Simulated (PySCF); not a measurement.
# Dy(OCH3)3(H2O): how tightly the ligands are held

What does it cost to pull a ligand from Dy(OCH3)3(H2O)? It is a constructed species; whether it can be made isn't addressed.

Method: PBE0, Dy lcecp-1-SVP with ECP55, O def2-SVP, C def2-SVP, H def2-SVP; scalar-relativistic core potentials, no spin–orbit coupling; program: PySCF 2.14.0.

1 further run of the same task is left out (for a known fault of the program).

## Step 1: Starting geometry

19 atoms, charge 0, spin multiplicity 1.

Bond lengths: Dy1–O2 2.071 Å, Dy1–O7 2.071 Å, Dy1–O12 2.064 Å, Dy1–O17 2.439 Å, O2–C3 1.375 Å, C3–H4 1.110 Å, C3–H5 1.110 Å, C3–H6 1.109 Å, O7–C8 1.375 Å, C8–H9 1.110 Å, C8–H10 1.109 Å, C8–H11 1.110 Å, O12–C13 1.374 Å, C13–H14 1.109 Å, C13–H15 1.110 Å, C13–H16 1.110 Å, O17–H18 0.965 Å, O17–H19 0.965 Å. Angles: O2–Dy1–O7 117.9°, O2–Dy1–O12 116.9°, O2–Dy1–O17 94.4°, O7–Dy1–O12 116.9°, O7–Dy1–O17 94.4°, O12–Dy1–O17 110.0°, Dy1–O2–C3 172.6°, O2–C3–H4 112.4°, O2–C3–H5 112.3°, O2–C3–H6 112.3°, H4–C3–H5 106.6°, H4–C3–H6 106.5°, H5–C3–H6 106.3°, Dy1–O7–C8 172.6°, O7–C8–H9 112.4°, O7–C8–H10 112.3°, O7–C8–H11 112.3°, H9–C8–H10 106.5° and more.

Geometry (Å):

```
Dy    0.1335   -0.1335    0.0018
O     1.1365    1.3728    1.0080
C     1.8810    2.2440    1.7676
H     2.6524    2.7727    1.1702
H     1.2557    3.0284    2.2432
H     2.4185    1.7315    2.5914
O    -1.3728   -1.1365    1.0080
C    -2.2440   -1.8810    1.7676
H    -2.7727   -2.6524    1.1702
H    -1.7315   -2.4185    2.5914
H    -3.0284   -1.2557    2.2432
O     1.2198   -1.2198   -1.3763
C     1.9977   -1.9977   -2.1999
H     1.7983   -1.7983   -3.2729
H     3.0823   -1.8237   -2.0436
H     1.8237   -3.0823   -2.0436
O    -1.3880    1.3880   -1.1470
H    -1.2471    2.3418   -1.1030
H    -2.3418    1.2471   -1.1030
```

Formal oxidation states: Dy +3. Each metal's 9 4f electrons lie in its core potential, so multiplicities, spins and levels count the valence alone. An earlier session relaxed this geometry at PBE0, Dy lcecp-1-SVP with ECP55, O def2-SVP, C def2-SVP, H def2-SVP (singlet, point group Cs).

## Step 2: OCH3 taken off

The ligand (atoms 2, 3, 4, 5, 6) keeps its formal charge and a closed shell where it can; ligand and rest are solved at the complex's geometry, in vacuum, with the settings of the relaxation.

```
   part  charge    state  energy (Eh)
complex       0  singlet  -458.300201
 ligand      -1  singlet  -114.845056
   rest       1  singlet  -343.107764
```

Run time: 4.9 s. Hardware: 4 threads of Arm Neoverse N1, shared host.

## Step 3: Rigid scan of OCH3

Atoms 2, 3, 4, 5, 6 move together along the line from atom 1; the distance is to the donor, the donors' midpoint or the ring centre. Each point starts from the density of the one before.

```
distance (Å)  energy from the relaxed point (eV)
        1.77                               1.290
        1.87                               0.488
        1.97                               0.104
        2.07                               0.000
        2.17                               0.079
        2.27                               0.274
        2.47                               0.844
        2.77                               1.816
        3.17                               2.986
        3.67                               4.115
```

It took 71 s on 4 threads of Arm Neoverse N1, shared host.

## Step 4: H2O taken off

The ligand (atoms 17, 18, 19) keeps its formal charge and a closed shell where it can; ligand and rest are solved at the complex's geometry, in vacuum, with the settings of the relaxation.

```
   part  charge    state  energy (Eh)
complex       0  singlet  -458.300201
 ligand       0  singlet   -76.276029
   rest       0  singlet  -381.980219
```

It took 6.1 s on 4 threads of Arm Neoverse N1, shared host.

## Step 5: Rigid scan of H2O

Atoms 17, 18, 19 move together along the line from atom 1; the distance is to the donor, the donors' midpoint or the ring centre. Each point starts from the density of the one before.

```
distance (Å)  energy from the relaxed point (eV)
        2.14                               0.357
        2.24                               0.134
        2.34                               0.029
        2.44                               0.000
        2.54                               0.020
        2.64                               0.069
        2.84                               0.208
        3.14                               0.427
        3.54                               0.663
        4.04                               0.858
```

Run time: 64 s. Hardware: 4 threads of Arm Neoverse N1, shared host.

## Step 6: Results

| quantity | value |
| --- | --- |
| taking off OCH3 | 9.45 eV |
| stiffness of the OCH3 contact | 18.3 eV/Å² |
| taking off H2O | 1.20 eV |
| stiffness of the H2O contact | 4.9 eV/Å² |

Taking off OCH3 as a fragment of charge -1 costs 9.45 eV, much of it the attraction of the two charges. Near 2.07 Å the OCH3 contact has a stiffness of about 18.3 eV/Å², and the energy stands 4.12 eV higher at 3.67 Å. Taking off H2O as a fragment of charge +0 costs 1.20 eV. Near 2.44 Å the H2O contact has a stiffness of about 4.9 eV/Å², and the energy stands 0.86 eV higher at 4.04 Å. The free anion is solved without diffuse functions, no counterpoise correction is made, and the parts aren't relaxed; each of these makes the binding look larger. The bases are small and lack diffuse functions. Spin–orbit coupling is left out.
